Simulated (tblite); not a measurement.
# GFN2-xTB run of AgH3SO (SMILES [OH2+][Ag-][SH])

What is the electronic atomisation energy of AgH3SO at GFN2-xTB? 

The calculation is run with tblite 0.8.0.

18 further runs of the same task are left out: 18 set aside as unsound or not needed.

## 1. The system as given

AgH3SO has 6 atoms, charge 0, and is taken as a singlet. As SMILES, `[OH2+][Ag-][SH]`. Geometry: optimised at GFN2-xTB. This is one conformer, not always the lowest.

Bond lengths: O1–Ag2 2.385 Å, Ag2–S3 2.320 Å, O1–H4 0.959 Å, O1–H5 0.959 Å, S3–H6 1.325 Å. Angles: O1–Ag2–S3 174.8°, Ag2–O1–H4 124.4°, Ag2–O1–H5 124.2°, Ag2–S3–H6 96.8°, H4–O1–H5 107.9°.

## 2. Vibrational wavenumbers at GFN2-xTB

Input file geom.xyz:

```xyz
6
start geometry
O     -0.257003     0.665182    -1.686170
Ag     0.130565    -0.295927     0.461663
S      0.611564    -1.385684     2.452700
H     -0.926092     0.361585    -2.302216
H      0.400150     1.155860    -2.182883
H      0.040815    -0.501015     3.256916
```

Input file script.py:

```python
import json
import numpy as np
from tblite.interface import Calculator
from tblite.interface import symbols_to_numbers
from ase.data import atomic_masses

symbols = list(map(str, np.loadtxt("geom.xyz", skiprows=2, usecols=0, dtype=str, ndmin=1)))
numbers = np.array(symbols_to_numbers(symbols))
positions = np.loadtxt("geom.xyz", skiprows=2, usecols=(1, 2, 3), ndmin=2) / 0.5291772

calculator = Calculator("GFN2-xTB", numbers, positions, charge=0, uhf=0)
calculator.set("verbosity", 0)
calculator.set("accuracy", 0.01)
result = calculator.singlepoint()
h = 0.005  # bohr
n = positions.size
H, D = np.zeros((n, n)), np.zeros((n, 3))
for a in range(n):
    g, d = [], []
    for sign in (1, -1):
        x = positions.ravel().copy()
        x[a] += sign * h
        calculator.update(x.reshape(-1, 3))
        y = calculator.singlepoint()
        g.append(y.get('gradient').ravel())
        d.append(y.get('dipole'))
    H[a], D[a] = (g[0] - g[1]) / (2 * h), (d[0] - d[1]) / (2 * h)
mass = np.repeat(atomic_masses[numbers], 3)
H = (H + H.T) / 2 / np.sqrt(np.outer(mass, mass))
# project out translations and rotations
com = positions - atomic_masses[numbers] @ positions / atomic_masses[numbers].sum()
T = [np.tile(v, len(numbers)) for v in np.eye(3)] + [np.cross(com, v).ravel() for v in np.eye(3)]
U, sv, _ = np.linalg.svd((np.array(T) * np.sqrt(mass)).T)
Q = U[:, (sv > 1e-3 * sv.max()).sum():]
w, V = np.linalg.eigh(Q.T @ H @ Q)
freq = np.sign(w) * np.sqrt(np.abs(w)) * 5140.487
inten = (((Q @ V).T / np.sqrt(mass)) @ D) ** 2
inten = inten.sum(axis=1) * 974.88
print(f"E = {result.get('energy'):.8f} Eh, max gradient {np.abs(result.get('gradient')).max():.2e} Eh/bohr")
print("mode   frequency/cm^-1   IR/(km/mol)")
for i, (v, s) in enumerate(zip(freq, inten), 1):
    print(f"{i:4d} {v:14.2f} {s:14.3f}")
zpe = freq[freq > 0].sum() / 2 / 219474.63
print(f"imaginary modes: {(freq < -10).sum()}, zero-point energy {zpe:.6f} Eh = {zpe * 2625.4996:.4f} kJ/mol")
out = {k: np.asarray(result.get(k)).tolist() for k in ("energy", "gradient", "charges", "dipole", "orbital-energies", "orbital-occupations")}
out.update(symbols=symbols, positions=(positions * 0.529177210903).tolist(), frequencies=freq.tolist(), intensities=inten.tolist(), zpe=zpe)
json.dump(out, open("results.json", "w"))
```

On the command line:

```bash
$ python script.py
```

Output:

```text
E = -12.74908207 Eh, max gradient 2.68e-05 Eh/bohr
mode   frequency/cm^-1   IR/(km/mol)
   1          40.92          4.337
   2          48.54          3.819
   3          63.23         44.566
   4         151.83        336.205
   5         202.73          9.155
   6         292.55         19.464
   7         308.41        110.399
   8         506.66         46.945
   9        1508.78        136.347
  10        2435.03        135.269
  11        3627.75         52.144
  12        3633.47          9.475
imaginary modes: 0, zero-point energy 0.029206 Eh = 76.6800 kJ/mol
```

It took 0.31 s on 1 thread of Intel Xeon at 2.70GHz, shared host.

## 3. The Ag atom: the energy at GFN2-xTB

Input file calc.py:

```python
import json
import numpy as np
from tblite.interface import Calculator
from tblite.interface import symbols_to_numbers

geometry = """
Ag     0.000000     0.000000     0.000000
"""
lines = [l.split() for l in geometry.strip().splitlines()]
symbols = [l[0] for l in lines]
numbers = np.array(symbols_to_numbers(symbols))
positions = np.array([l[1:4] for l in lines], float) / 0.5291772

calc = Calculator("GFN2-xTB", numbers, positions, charge=0, uhf=1)
calc.set("accuracy", 0.1)
calc.add("spin-polarization", 1.0)
wfn = calc.singlepoint()

print(f"total energy: {wfn.get('energy') * 27.211386:.8f} eV")
eps = np.atleast_2d(wfn.get("orbital-energies")) * 27.211386
occ = np.atleast_2d(wfn.get("orbital-occupations"))
filled = occ.sum(axis=0) if eps.shape[0] == 1 else occ[0]
homo = np.nonzero(filled > 0.5)[0].max()
print(f"HOMO {eps[0, homo]:.4f} eV")
if homo + 1 < eps.shape[1]:
    print(f"LUMO {eps[0, homo + 1]:.4f} eV, gap {eps[0, homo + 1] - eps[0, homo]:.4f} eV")
mu = wfn.get("dipole") * 2.541746
print(f"|mu|: {np.linalg.norm(mu):.4f} D, components " + " ".join(f"{c:.4f}" for c in mu))
q = wfn.get("charges")
print("Charges:", " ".join(f"{s}{i + 1}={c:+.4f}" for i, (s, c) in enumerate(zip(symbols, q))))
out = {k: np.asarray(wfn.get(k)).tolist() for k in ("energy", "gradient", "charges", "dipole", "orbital-energies", "orbital-occupations")}
out.update(symbols=symbols, positions=(positions * 0.529177210903).tolist())
json.dump(out, open("results.json", "w"))
```

Run the same way, it converges to -3.82870 Eh (log not shown).

## 4. The H atom: the energy at GFN2-xTB

Input file job.py:

```python
import json
import numpy as np
from tblite.interface import Calculator
from tblite.interface import symbols_to_numbers

geometry = """
H      0.000000     0.000000     0.000000
"""
lines = [l.split() for l in geometry.strip().splitlines()]
symbols = [l[0] for l in lines]
numbers = np.array(symbols_to_numbers(symbols))
positions = np.array([l[1:4] for l in lines], float) / 0.5291772

tb = Calculator("GFN2-xTB", numbers, positions, charge=0, uhf=1)
tb.set("verbosity", 0)
tb.set("accuracy", 0.1)
tb.add("spin-polarization", 1.0)
wfn = tb.singlepoint()

print(f"Total energy: {wfn.get('energy') * 627.5095:.8f} kcal/mol")
eps = np.atleast_2d(wfn.get("orbital-energies")) * 27.211386
occ = np.atleast_2d(wfn.get("orbital-occupations"))
filled = occ.sum(axis=0) if eps.shape[0] == 1 else occ[0]
homo = np.nonzero(filled > 0.5)[0].max()
print("  MO   occupation   energy/eV")
for i in range(max(0, homo - 4), min(eps.shape[1], homo + 5)):
    print(f"{i + 1:4d} {filled[i]:10.4f} {eps[0, i]:12.4f}")
mu = wfn.get("dipole") * 2.541746
print(f"|mu|: {np.linalg.norm(mu):.4f} D, components " + " ".join(f"{c:.4f}" for c in mu))
q = wfn.get("charges")
print("Charges:", " ".join(f"{s}{i + 1}={c:+.4f}" for i, (s, c) in enumerate(zip(symbols, q))))
out = {k: np.asarray(wfn.get(k)).tolist() for k in ("energy", "gradient", "charges", "dipole", "orbital-energies", "orbital-occupations")}
out.update(symbols=symbols, positions=(positions * 0.529177210903).tolist())
json.dump(out, open("results.json", "w"))
```

Run the same way, it converges to -0.42930 Eh (log not shown).

## 5. The O atom: the energy at GFN2-xTB

Input file input.xyz:

```xyz
1
start geometry
O      0.000000     0.000000     0.000000
```

Input file run.py:

```python
import json
import numpy as np
from tblite.interface import Calculator
from tblite.interface import symbols_to_numbers

symbols = list(map(str, np.loadtxt("input.xyz", skiprows=2, usecols=0, dtype=str, ndmin=1)))
numbers = np.array(symbols_to_numbers(symbols))
positions = np.loadtxt("input.xyz", skiprows=2, usecols=(1, 2, 3), ndmin=2) / 0.529177210903

tb = Calculator("GFN2-xTB", numbers, positions, charge=0, uhf=2)
tb.set("verbosity", 0)
tb.set("accuracy", 0.1)
tb.add("spin-polarization", 1.0)
wfn = tb.singlepoint()

print(f"Energy: {wfn.get('energy') * 27.211386:.8f} eV")
eps = np.atleast_2d(wfn.get("orbital-energies")) * 27.211386
occ = np.atleast_2d(wfn.get("orbital-occupations"))
filled = occ.sum(axis=0) if eps.shape[0] == 1 else occ[0]
homo = np.nonzero(filled > 0.5)[0].max()
print("  MO   occupation   energy/eV")
for i in range(max(0, homo - 4), min(eps.shape[1], homo + 5)):
    print(f"{i + 1:4d} {filled[i]:10.4f} {eps[0, i]:12.4f}")
mu = wfn.get("dipole") * 2.541746
print(f"Dipole moment: {np.linalg.norm(mu):.4f} D, components " + " ".join(f"{c:.4f}" for c in mu))
q = wfn.get("charges")
print("Charges:", " ".join(f"{s}{i + 1}={c:+.4f}" for i, (s, c) in enumerate(zip(symbols, q))))
out = {k: np.asarray(wfn.get(k)).tolist() for k in ("energy", "gradient", "charges", "dipole", "orbital-energies", "orbital-occupations")}
out.update(symbols=symbols, positions=(positions * 0.529177210903).tolist())
json.dump(out, open("results.json", "w"))
```

Run the same way, it converges to -3.82331 Eh (log not shown).

## 6. The S atom: a single-point energy at GFN2-xTB

Input file calc.py:

```python
"""GFN2-xTB single point"""
import json
import numpy as np
from tblite.interface import Calculator

symbols = ["S"]
numbers = np.array([16])
positions = np.array([
    [0.000000, 0.000000, 0.000000],
]) / 0.5291772

calc = Calculator("GFN2-xTB", numbers, positions, charge=0, uhf=2)
calc.set("accuracy", 0.1)
calc.add("spin-polarization", 1.0)
res = calc.singlepoint()

print(f"Total energy: {res.get('energy') * 27.211386:.8f} eV")
eps = np.atleast_2d(res.get("orbital-energies")) * 27.211386
occ = np.atleast_2d(res.get("orbital-occupations"))
filled = occ.sum(axis=0) if eps.shape[0] == 1 else occ[0]
homo = np.nonzero(filled > 0.5)[0].max()
print(f"HOMO {eps[0, homo]:.4f} eV")
if homo + 1 < eps.shape[1]:
    print(f"LUMO {eps[0, homo + 1]:.4f} eV, gap {eps[0, homo + 1] - eps[0, homo]:.4f} eV")
mu = res.get("dipole") * 2.541746
print(f"|mu|: {np.linalg.norm(mu):.4f} D, components " + " ".join(f"{c:.4f}" for c in mu))
q = res.get("charges")
print("Charges:", " ".join(f"{s}{i + 1}={c:+.4f}" for i, (s, c) in enumerate(zip(symbols, q))))
out = {k: np.asarray(res.get(k)).tolist() for k in ("energy", "gradient", "charges", "dipole", "orbital-energies", "orbital-occupations")}
out.update(symbols=symbols, positions=(positions * 0.529177210903).tolist())
json.dump(out, open("results.json", "w"))
```

Run the same way, it converges to -3.17746 Eh (log not shown).

## 7. Results

Level: GFN2-xTB.

```
                                      quantity         value
                        molecule: total energy  -12.74908 Eh
                       molecule: dipole moment        9.19 D
                         molecule: HOMO energy      -9.26 eV
                         molecule: LUMO energy      -4.68 eV
                       molecule: HOMO–LUMO gap       4.58 eV
            molecule: largest force on an atom    0.002 eV/Å
          molecule: lowest harmonic wavenumber       41 cm⁻¹
         molecule: highest harmonic wavenumber     3633 cm⁻¹
                   molecule: zero-point energy   76.7 kJ/mol
                         Ag atom: total energy   -3.82870 Eh
                        Ag atom: dipole moment        0.00 D
Ag atom: HOMO energy (as the program lists it)      -8.46 eV
Ag atom: LUMO energy (as the program lists it)      -3.24 eV
             Ag atom: largest force on an atom    0.000 eV/Å
                          H atom: total energy   -0.42930 Eh
                         H atom: dipole moment        0.00 D
 H atom: HOMO energy (as the program lists it)     -12.66 eV
              H atom: largest force on an atom    0.000 eV/Å
                          O atom: total energy   -3.82331 Eh
                         O atom: dipole moment        0.00 D
 O atom: HOMO energy (as the program lists it)     -17.02 eV
              O atom: largest force on an atom    0.000 eV/Å
                          S atom: total energy   -3.17746 Eh
                         S atom: dipole moment        0.00 D
 S atom: HOMO energy (as the program lists it)     -12.22 eV
 S atom: LUMO energy (as the program lists it)      -1.08 eV
                 electronic atomisation energy     17.190 eV
```

**Reading.** Taking the molecule apart into free atoms costs 17.19 eV (1659 kJ/mol), before zero-point energy and without spin-orbit coupling. Tight-binding and semi-empirical models aren't fitted to free atoms, so this value can be far from the true one. All 12 modes (molecule) are real, so the shape is a minimum at this level.
